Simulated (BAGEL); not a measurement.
# B2F4 at PBE0/cc-pVDZ (density fitting with qzvpp-jkfit)

What is the energy change on altering one bond length of B2F4 at PBE0/cc-pVDZ (density fitting with qzvpp-jkfit)? 

The results are computed with BAGEL 1.2.2.

## Step 1: The system as given

The species is B2F4 (6 atoms), meant as a singlet with charge 0. The coordinates come from a GFN2-xTB relaxation.

Bond lengths: B1–F2 1.316 Å, B1–F3 1.316 Å, B1–B4 1.718 Å, B4–F5 1.316 Å, B4–F6 1.316 Å. Angles: F2–B1–F3 112.5°, F2–B1–B4 123.7°, F3–B1–B4 123.7°, B1–B4–F5 123.7°, B1–B4–F6 123.8°, F5–B4–F6 112.5°.

## Step 2: The energy at PBE0/cc-pVDZ (density fitting with qzvpp-jkfit)

job.json

```json
{ "bagel" : [

{
  "title" : "molecule",
  "basis" : "cc-pvdz.json",
  "df_basis" : "qzvpp-jkfit",
  "angstrom" : true,
  "geometry" : [
    { "atom" : "B", "xyz" : [      -0.399670,      -0.717120,      -0.252320 ] },
    { "atom" : "F", "xyz" : [       0.169780,      -1.653840,      -0.981170 ] },
    { "atom" : "F", "xyz" : [      -1.650490,      -0.999850,       0.044010 ] },
    { "atom" : "B", "xyz" : [       0.400090,       0.716480,       0.253290 ] },
    { "atom" : "F", "xyz" : [       0.417730,       1.829460,      -0.449240 ] },
    { "atom" : "F", "xyz" : [       1.062560,       0.824870,       1.385430 ] }
  ]
},

{
  "title" : "ks",
  "xc_func" : "pbe0"
},

{
  "title" : "print",
  "file" : "orbitals.molden",
  "orbitals" : true
}

]}
```

The basis set cc-pVDZ is read from a file made from the Basis Set Exchange's data (not shown).

Launch:

```
$ BAGEL_NUM_THREADS=1 BAGEL job.json > job.out
```

The program printed:

```text
* using 1 threads per process

  ===============================================================
  ===============================================================

  *** Geometry ***

  { "atom" : "B", "xyz" : [     -0.755267,     -1.355160,     -0.476816 ] },
  { "atom" : "F", "xyz" : [      0.320838,     -3.125305,     -1.854143 ] },
  { "atom" : "F", "xyz" : [     -3.118974,     -1.889443,      0.083167 ] },
  { "atom" : "B", "xyz" : [      0.756061,      1.353951,      0.478649 ] },
  { "atom" : "F", "xyz" : [      0.789395,      3.457178,     -0.848941 ] },
  { "atom" : "F", "xyz" : [      2.007947,      1.558778,      2.618083 ] },

  Number of auxiliary basis functions:      458

  Since a DF basis is specified, we compute 2- and 3-index integrals:
    o Being stored without compression. Storage requirement is 0.026 GB

  Number of basis functions:       84
  Number of electrons      :       46

    * METHOD: MOLECULE                             0.17

  *** Kohn-Sham DFT ***

    * Removing 10743 points whose weight is below 1.00e-10
    * Grid points: 78693

  === Nuclear Repulsion ===
   203.2186267658

       - DIIS with orbital gradients will be used.

  === KS iteration (pbe0 / cc-pvdz.json) ===
      0       -420.93280622          0.10799621           0.25
      1       -403.49009478          0.18307115           0.24
      2       -429.03860132          0.10747904           0.27
      3       -448.40167436          0.02584735           0.25
      4       -448.74271361          0.01422399           0.24
      5       -448.80137622          0.01014925           0.24
      6       -448.84673185          0.00532494           0.24
      7       -448.86483854          0.00093447           0.28
      8       -448.86522921          0.00014076           0.24
      9       -448.86522581          0.00015608           0.24
     10       -448.86524352          0.00000971           0.24
     11       -448.86524357          0.00000430           0.24
     12       -448.86524358          0.00000233           0.24
     13       -448.86524358          0.00000059           0.24
     14       -448.86524358          0.00000030           0.25
     15       -448.86524358          0.00000005           0.24
     16       -448.86524358          0.00000005           0.24
     17       -448.86524358          0.00000001           0.24
    * SCF iteration converged.

    * Permanent dipole moment:
           (   -0.000251,     0.000710,    -0.001295) a.u.

    * METHOD: KS                                   4.81

    * METHOD: PRINT                                0.01

  ===============================================================
```

It took 5.4 s on 1 thread of Arm Neoverse V2, shared host; peak memory 0.33 GiB.

## Step 3: The distorted shape at the same level

calc.json

```json
{ "bagel": [

{
  "title": "molecule",
  "basis": "cc-pvdz.json",
  "df_basis": "qzvpp-jkfit",
  "angstrom": true,
  "geometry": [
    { "atom": "B", "xyz": [       0.600984,      -0.490937,      -0.489383 ] },
    { "atom": "F", "xyz": [       1.170434,      -1.427657,      -1.218233 ] },
    { "atom": "F", "xyz": [      -1.650490,      -0.999850,       0.044010 ] },
    { "atom": "B", "xyz": [       1.400744,       0.942663,       0.016227 ] },
    { "atom": "F", "xyz": [       1.418384,       2.055643,      -0.686303 ] },
    { "atom": "F", "xyz": [       2.063214,       1.051053,       1.148367 ] }
  ]
},

{
  "title": "ks",
  "xc_func": "pbe0"
},

{
  "title": "print",
  "file": "orbitals.molden",
  "orbitals": true
}

]}
```

The basis set cc-pVDZ is read from a file made from the Basis Set Exchange's data (not shown).

Launch:

```
$ BAGEL_NUM_THREADS=1 BAGEL calc.json > calc.out
```

The program printed:

```text
* using 1 threads per process

  ===============================================================
  ===============================================================

  *** Geometry ***

  { "atom" : "B", "xyz" : [      1.135695,     -0.927736,     -0.924800 ] },
  { "atom" : "F", "xyz" : [      2.211800,     -2.697881,     -2.302127 ] },
  { "atom" : "F", "xyz" : [     -3.118974,     -1.889443,      0.083167 ] },
  { "atom" : "B", "xyz" : [      2.647023,      1.781375,      0.030665 ] },
  { "atom" : "F", "xyz" : [      2.680357,      3.884602,     -1.296925 ] },
  { "atom" : "F", "xyz" : [      3.898909,      1.986202,      2.170099 ] },

  Number of auxiliary basis functions:      458

  Since a DF basis is specified, we compute 2- and 3-index integrals:
    o Being stored without compression. Storage requirement is 0.026 GB

  Number of basis functions:       84
  Number of electrons      :       46

    * METHOD: MOLECULE                             0.17

  *** Kohn-Sham DFT ***

    * Removing 9704 points whose weight is below 1.00e-10
    * Grid points: 79732

  === Nuclear Repulsion ===
   182.3388754685

       - DIIS with orbital gradients will be used.

  === KS iteration (pbe0 / cc-pvdz.json) ===
      0       -419.95987453          0.10122373           0.25
      1       -383.56275756          0.21697544           0.24
      2       -402.97754614          0.12348939           0.27
      3       -369.75311273          0.31333602           0.25
      4       -391.66638761          0.16965505           0.24
      5       -435.08659694          0.09262976           0.24
      6       -439.75581630          0.09995070           0.24
      7       -448.21400536          0.02314971           0.29
      8       -448.30209557          0.02392492           0.24
      9       -448.55463155          0.01352943           0.24
     10       -448.42701815          0.01986202           0.24
     11       -448.66263943          0.00507895           0.24
     12       -448.67813203          0.00157714           0.24
     13       -448.67975978          0.00031342           0.30
     14       -448.67981720          0.00016945           0.25
     15       -448.67983704          0.00004644           0.24
     16       -448.67983548          0.00006510           0.24
     17       -448.67983889          0.00001246           0.24
     18       -448.67983903          0.00000591           0.24
     19       -448.67983906          0.00000173           0.24
     20       -448.67983907          0.00000084           0.29
     21       -448.67983907          0.00000060           0.25
     22       -448.67983907          0.00000022           0.24
     23       -448.67983907          0.00000037           0.24
     24       -448.67983907          0.00000011           0.24
     25       -448.67983907          0.00000003           0.24
     26       -448.67983907          0.00000001           0.24
     27       -448.67983907          0.00000001           0.25
     28       -448.67983907          0.00000001           0.24
    * SCF iteration converged.

    * Permanent dipole moment:
           (   -1.629457,    -0.381323,     0.377518) a.u.

    * METHOD: KS                                   7.63

    * METHOD: PRINT                                0.01

  ===============================================================
```

Run time: 8.1 s. Hardware: 1 thread of Arm Neoverse V2, shared host; peak memory 0.34 GiB.

## Step 4: Summary of results

At PBE0/cc-pVDZ (density fitting with qzvpp-jkfit):

| quantity | value |
| --- | --- |
| first shape: total energy | -448.86524 Eh |
| first shape: dipole moment | 0.00 D |
| first shape: HOMO energy | -10.09 eV |
| first shape: LUMO energy | -0.79 eV |
| first shape: HOMO–LUMO gap | 9.31 eV |
| distorted shape: total energy | -448.67984 Eh |
| distorted shape: dipole moment | 4.36 D |
| distorted shape: HOMO energy | -8.25 eV |
| distorted shape: LUMO energy | -3.49 eV |
| distorted shape: HOMO–LUMO gap | 4.76 eV |
| energy change with the B1–F3 bond stretched from 1.316 to 2.369 Å | 5.045 eV |

**Reading.** With the B1–F3 bond stretched from 1.316 to 2.369 Å the energy rises by 5.05 eV (116 kcal/mol). The first shape isn't relaxed at this level, so the change isn't measured from a minimum.
